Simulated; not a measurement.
# Li started in the widest void in zincblende SnC, 65 atoms, charge +1

Aim: the barrier for an atom's jump, from a relaxed start and a climbing-image band; single points by other levels frame it (PBEsol and HSE06).

Method: density functional theory, PAW datasets, plane waves.

### Step 1. The system as built

65 atoms (32 Sn, 32 C, 1 Li); a = 10.068 Å, b = 10.068 Å, c = 10.068 Å, α = 90.00°, β = 90.00°, γ = 90.00°. All atoms were shaken off their sites by about 0.02 Å along each axis. Defect site 1: (0.500, 0.500, 0.750).

Steps to follow: (2) PBEsol relaxation at the single k point (¼, ¼, ¼), on 1 × NVIDIA GB300 Max-Q with 8 threads of Arm Neoverse-V2; (3) HSE06 single point at the single k point (¼, ¼, ¼), on 1 × NVIDIA GB300 Max-Q with 8 threads of Arm Neoverse-V2; (4) PBEsol band at the single k point (¼, ¼, ¼), on 1 × NVIDIA GB300 Max-Q with 8 threads of Arm Neoverse-V2; (5) HSE06 single point at the single k point (¼, ¼, ¼), on 1 × NVIDIA GB300 Max-Q with 8 threads of Arm Neoverse-V2.

### Step 2. Relaxing the atoms with PBEsol

The input, in.yaml:

```yaml
crystal:
  lattice:
    - [10.067962, 0.000000, 0.000000]
    - [0.000000, 10.067962, 0.000000]
    - [0.000000, 0.000000, 10.067962]
  atoms:
    - { symbol: Sn, position: [0.000289, 0.999314, 0.999660] }
    - { symbol: Sn, position: [0.999626, 0.001768, 0.501523] }
    - { symbol: Sn, position: [0.000578, 0.498243, 0.997875] }
    - { symbol: Sn, position: [0.998549, 0.502714, 0.504070] }
    - { symbol: Sn, position: [0.499783, 0.001353, 0.997338] }
    - { symbol: Sn, position: [0.500635, 0.998989, 0.502631] }
    - { symbol: Sn, position: [0.497039, 0.500800, 0.999145] }
    - { symbol: Sn, position: [0.498499, 0.496623, 0.500756] }
    - { symbol: Sn, position: [0.249909, 0.247602, 0.000888] }
    - { symbol: Sn, position: [0.248649, 0.251295, 0.500167] }
    - { symbol: Sn, position: [0.249466, 0.749151, 0.000711] }
    - { symbol: Sn, position: [0.249143, 0.750480, 0.501688] }
    - { symbol: Sn, position: [0.751247, 0.250311, 0.000239] }
    - { symbol: Sn, position: [0.748117, 0.247519, 0.500943] }
    - { symbol: Sn, position: [0.748973, 0.747748, 0.000117] }
    - { symbol: Sn, position: [0.749210, 0.745944, 0.499978] }
    - { symbol: Sn, position: [0.247813, 0.001261, 0.249939] }
    - { symbol: Sn, position: [0.248772, 0.998910, 0.750191] }
    - { symbol: Sn, position: [0.250097, 0.496498, 0.247659] }
    - { symbol: Sn, position: [0.250048, 0.500503, 0.747901] }
    - { symbol: Sn, position: [0.748367, 0.997653, 0.248493] }
    - { symbol: Sn, position: [0.750063, 0.001642, 0.751076] }
    - { symbol: Sn, position: [0.747869, 0.501646, 0.250819] }
    - { symbol: Sn, position: [0.750053, 0.501155, 0.751950] }
    - { symbol: Sn, position: [0.999564, 0.250963, 0.248034] }
    - { symbol: Sn, position: [0.999135, 0.249221, 0.751538] }
    - { symbol: Sn, position: [0.002586, 0.750488, 0.251904] }
    - { symbol: Sn, position: [0.002590, 0.752605, 0.749799] }
    - { symbol: Sn, position: [0.501857, 0.251981, 0.249647] }
    - { symbol: Sn, position: [0.499267, 0.248214, 0.748063] }
    - { symbol: Sn, position: [0.499059, 0.750105, 0.254006] }
    - { symbol: Sn, position: [0.503049, 0.752797, 0.751237] }
    - { symbol: C, position: [0.125540, 0.128246, 0.123324] }
    - { symbol: C, position: [0.126653, 0.125096, 0.628811] }
    - { symbol: C, position: [0.125512, 0.624633, 0.127786] }
    - { symbol: C, position: [0.124365, 0.624054, 0.624639] }
    - { symbol: C, position: [0.622883, 0.126441, 0.123524] }
    - { symbol: C, position: [0.628451, 0.127473, 0.625475] }
    - { symbol: C, position: [0.624113, 0.626864, 0.121199] }
    - { symbol: C, position: [0.625121, 0.625770, 0.625969] }
    - { symbol: C, position: [0.377614, 0.376953, 0.126167] }
    - { symbol: C, position: [0.374108, 0.374651, 0.626915] }
    - { symbol: C, position: [0.378351, 0.878561, 0.123893] }
    - { symbol: C, position: [0.375586, 0.876267, 0.624360] }
    - { symbol: C, position: [0.875397, 0.372540, 0.123978] }
    - { symbol: C, position: [0.872416, 0.375282, 0.624184] }
    - { symbol: C, position: [0.878162, 0.877708, 0.124510] }
    - { symbol: C, position: [0.878907, 0.873681, 0.627070] }
    - { symbol: C, position: [0.379865, 0.122947, 0.374488] }
    - { symbol: C, position: [0.375335, 0.127154, 0.874949] }
    - { symbol: C, position: [0.375991, 0.623837, 0.376084] }
    - { symbol: C, position: [0.376758, 0.624192, 0.874790] }
    - { symbol: C, position: [0.874815, 0.127516, 0.373746] }
    - { symbol: C, position: [0.877282, 0.125170, 0.875571] }
    - { symbol: C, position: [0.874457, 0.627440, 0.375077] }
    - { symbol: C, position: [0.872651, 0.623962, 0.875040] }
    - { symbol: C, position: [0.123297, 0.376676, 0.376584] }
    - { symbol: C, position: [0.122423, 0.371803, 0.874812] }
    - { symbol: C, position: [0.127599, 0.876309, 0.374248] }
    - { symbol: C, position: [0.126221, 0.874435, 0.871753] }
    - { symbol: C, position: [0.624722, 0.374543, 0.377616] }
    - { symbol: C, position: [0.628160, 0.374622, 0.873016] }
    - { symbol: C, position: [0.625903, 0.875662, 0.377723] }
    - { symbol: C, position: [0.624508, 0.875664, 0.876367] }
    - { symbol: Li, position: [0.499217, 0.499017, 0.749645] }
  symmetry: { detect: false }
kpoints:
  mp_grid: { grid: [1, 1, 1], shift: [0.25, 0.25, 0.25] }
hamiltonian:
  xc: pbesol
total_charge: 1
scf:
  occupations: { method: fermi_dirac, width: 0.01 }
relax:
  f_tol: 0.03
  max_steps: 80
  escape_saddle: false
  adjacent_minimum: "off"
output:
  forces: true
  eigenvalues: true
  populations: true
  charged_corrections: { epsilon: 9 }
```

On the command line:

```sh
$ dft run in.yaml --threads 8 --pin off --max-ram 118750MiB --runs-dir r --events-out ev --progress --plain --backend cuda --devices 0,
```

From the report of the run (the log itself wasn't saved):

```csv
item,value
plane waves,20005
k points,1
bands,354
electrons,578
SCF iterations of the last step,6
free energy (eV),-198451.8665
E at zero smearing (eV),-198451.8665
Fermi energy (eV),11.784
largest force (eV/Å),0.018 on atom 42
monopole term (eV),0.225
```

It took 7.5 s on 1 × NVIDIA GB300 Max-Q with 8 threads of Arm Neoverse-V2, shared host; peak host memory 2 GiB.

Step by step:

```csv
accepted step,energy change (eV),largest force component (eV/Å),SCF cycles
1,0.000,1.876,6
2,-0.637,0.906,6
3,-0.839,0.531,6
4,-0.930,0.090,6
5,-0.934,0.066,6
6,-0.935,0.011,6
```

Largest shifts, less the median shift:

```csv
atom,shift (Å),dx,dy,dz
Sn7,0.106,0.030,-0.004,0.101
Sn8,0.101,0.013,0.036,-0.094
Sn24,0.093,0.091,-0.007,-0.018
Sn20,0.090,-0.088,-0.003,0.020
Sn32,0.074,-0.030,0.067,-0.011
Sn30,0.069,0.005,-0.066,0.018
C62,0.065,-0.058,0.029,-0.006
Sn4,0.063,0.014,-0.026,-0.056
```

The shell about the placed atom Li65 (Å):

```csv
atom,before (Å),after (Å),own shift (Å)
C62,2.190,2.129,0.062
C52,2.167,2.129,0.028
C40,2.188,2.130,0.043
C42,2.164,2.169,0.039
Sn7,2.512,2.596,0.108
Sn24,2.526,2.596,0.095
Sn32,2.555,2.596,0.072
Sn30,2.525,2.617,0.071
```

Spacing of the frontier levels at the single k point (¼, ¼, ¼): 2.01 eV (10.776 to 12.785 eV).

### Step 3. HSE06 on the final geometry

The input, in.yaml:

```yaml
crystal:
  lattice:
    - [10.067962, 0.000000, 0.000000]
    - [0.000000, 10.067962, 0.000000]
    - [0.000000, 0.000000, 10.067962]
  atoms:
    - { symbol: Sn, position: [0.000237, 0.000209, 0.000607] }
    - { symbol: Sn, position: [0.000113, 0.000086, 0.499763] }
    - { symbol: Sn, position: [0.000324, 0.500161, 0.001686] }
    - { symbol: Sn, position: [0.000230, 0.500044, 0.498731] }
    - { symbol: Sn, position: [0.500184, 0.000299, 0.001684] }
    - { symbol: Sn, position: [0.500071, 0.000203, 0.498731] }
    - { symbol: Sn, position: [0.500325, 0.500299, 0.009385] }
    - { symbol: Sn, position: [0.500064, 0.500036, 0.491611] }
    - { symbol: Sn, position: [0.249913, 0.249887, 0.000407] }
    - { symbol: Sn, position: [0.250769, 0.250746, 0.500793] }
    - { symbol: Sn, position: [0.250928, 0.749454, 0.999499] }
    - { symbol: Sn, position: [0.249921, 0.750364, 0.499927] }
    - { symbol: Sn, position: [0.749478, 0.250906, 0.999500] }
    - { symbol: Sn, position: [0.750390, 0.249895, 0.499924] }
    - { symbol: Sn, position: [0.750631, 0.750607, 0.000643] }
    - { symbol: Sn, position: [0.749480, 0.749455, 0.500946] }
    - { symbol: Sn, position: [0.249749, 0.000085, 0.250125] }
    - { symbol: Sn, position: [0.248718, 0.000201, 0.750077] }
    - { symbol: Sn, position: [0.248714, 0.500037, 0.250246] }
    - { symbol: Sn, position: [0.241588, 0.500041, 0.750097] }
    - { symbol: Sn, position: [0.750594, 0.000213, 0.250249] }
    - { symbol: Sn, position: [0.751671, 0.000301, 0.750193] }
    - { symbol: Sn, position: [0.751671, 0.500168, 0.250339] }
    - { symbol: Sn, position: [0.759352, 0.500299, 0.750359] }
    - { symbol: Sn, position: [0.000111, 0.249723, 0.250125] }
    - { symbol: Sn, position: [0.000224, 0.248693, 0.750077] }
    - { symbol: Sn, position: [0.000234, 0.750571, 0.250250] }
    - { symbol: Sn, position: [0.000328, 0.751641, 0.750193] }
    - { symbol: Sn, position: [0.500057, 0.248692, 0.250245] }
    - { symbol: Sn, position: [0.500070, 0.241559, 0.750093] }
    - { symbol: Sn, position: [0.500193, 0.751645, 0.250339] }
    - { symbol: Sn, position: [0.500322, 0.759328, 0.750360] }
    - { symbol: C, position: [0.125162, 0.125138, 0.125107] }
    - { symbol: C, position: [0.125290, 0.125266, 0.624923] }
    - { symbol: C, position: [0.125549, 0.625331, 0.124886] }
    - { symbol: C, position: [0.123288, 0.626166, 0.623944] }
    - { symbol: C, position: [0.625353, 0.125527, 0.124885] }
    - { symbol: C, position: [0.626196, 0.123261, 0.623939] }
    - { symbol: C, position: [0.626565, 0.626542, 0.127192] }
    - { symbol: C, position: [0.622642, 0.622618, 0.627426] }
    - { symbol: C, position: [0.373890, 0.373867, 0.127032] }
    - { symbol: C, position: [0.377140, 0.377115, 0.627163] }
    - { symbol: C, position: [0.375020, 0.874785, 0.124826] }
    - { symbol: C, position: [0.373906, 0.876990, 0.623910] }
    - { symbol: C, position: [0.874811, 0.374996, 0.124825] }
    - { symbol: C, position: [0.877013, 0.373881, 0.623911] }
    - { symbol: C, position: [0.875248, 0.875225, 0.125255] }
    - { symbol: C, position: [0.874817, 0.874790, 0.625031] }
    - { symbol: C, position: [0.374900, 0.125267, 0.375311] }
    - { symbol: C, position: [0.373929, 0.123247, 0.876208] }
    - { symbol: C, position: [0.373941, 0.626162, 0.373288] }
    - { symbol: C, position: [0.377419, 0.622619, 0.872646] }
    - { symbol: C, position: [0.875094, 0.125145, 0.375176] }
    - { symbol: C, position: [0.874870, 0.125525, 0.875368] }
    - { symbol: C, position: [0.874878, 0.625333, 0.375562] }
    - { symbol: C, position: [0.877187, 0.626542, 0.876572] }
    - { symbol: C, position: [0.125291, 0.374876, 0.375312] }
    - { symbol: C, position: [0.123270, 0.373904, 0.876209] }
    - { symbol: C, position: [0.125173, 0.875071, 0.375179] }
    - { symbol: C, position: [0.125547, 0.874847, 0.875369] }
    - { symbol: C, position: [0.626188, 0.373917, 0.373288] }
    - { symbol: C, position: [0.622645, 0.377397, 0.872643] }
    - { symbol: C, position: [0.625361, 0.874853, 0.375559] }
    - { symbol: C, position: [0.626566, 0.877165, 0.876573] }
    - { symbol: Li, position: [0.501483, 0.501447, 0.751574] }
  symmetry: { detect: false }
kpoints:
  mp_grid: { grid: [1, 1, 1], shift: [0.25, 0.25, 0.25] }
hamiltonian:
  xc: hse06
total_charge: 1
scf:
  occupations: { method: fermi_dirac, width: 0.01 }
output:
  forces: true
  eigenvalues: true
  populations: true
  charged_corrections: { epsilon: 9 }
  eigenstates: { kpoints: [[0.25, 0.25, 0.25]], e_range: [-6.0, 6.0], localisation: true }
```

On the command line:

```sh
$ dft run in.yaml --threads 8 --pin off --max-ram 118750MiB --runs-dir r --events-out ev --progress --plain --backend cuda --devices 0,
```

Only the run's report was kept, not its log:

```csv
item,value
plane waves,20005
k points,1
bands,354
electrons,578
SCF iterations,19
outer exchange loops,2
free energy (eV),-201102.7961
E at zero smearing (eV),-201102.7961
Fermi energy (eV),11.835
largest force (eV/Å),0.042 on atom 42
monopole term (eV),0.225
```

It took 29 s on 1 × NVIDIA GB300 Max-Q with 8 threads of Arm Neoverse-V2, shared host; peak host memory 3.9 GiB.

At the single k point (¼, ¼, ¼) the filled levels end at 10.392 eV and the empty ones begin at 13.280 eV, a spacing of 2.89 eV.

The states next to the gap (eigenstates.tsv), from the top filled level:

```csv
level (eV),spin,filling,atoms sharing it,main element,its share,largest atom
-0.56,both,2.00,41.7,C,0.79,–
-0.54,both,2.00,40.9,C,0.80,–
0.00,both,2.00,44.8,C,0.83,–
0.00,both,2.00,44.8,C,0.83,–
2.89,both,0.00,61.9,Sn,0.59,–
2.89,both,0.00,61.9,Sn,0.59,–
2.89,both,0.00,61.5,Sn,0.58,–
2.93,both,0.00,62.3,C,0.58,–
```

Forces by HSE06 reach 0.04 eV/Å at most on these atoms (on C42).

(Part 1 of 2 ends here.)
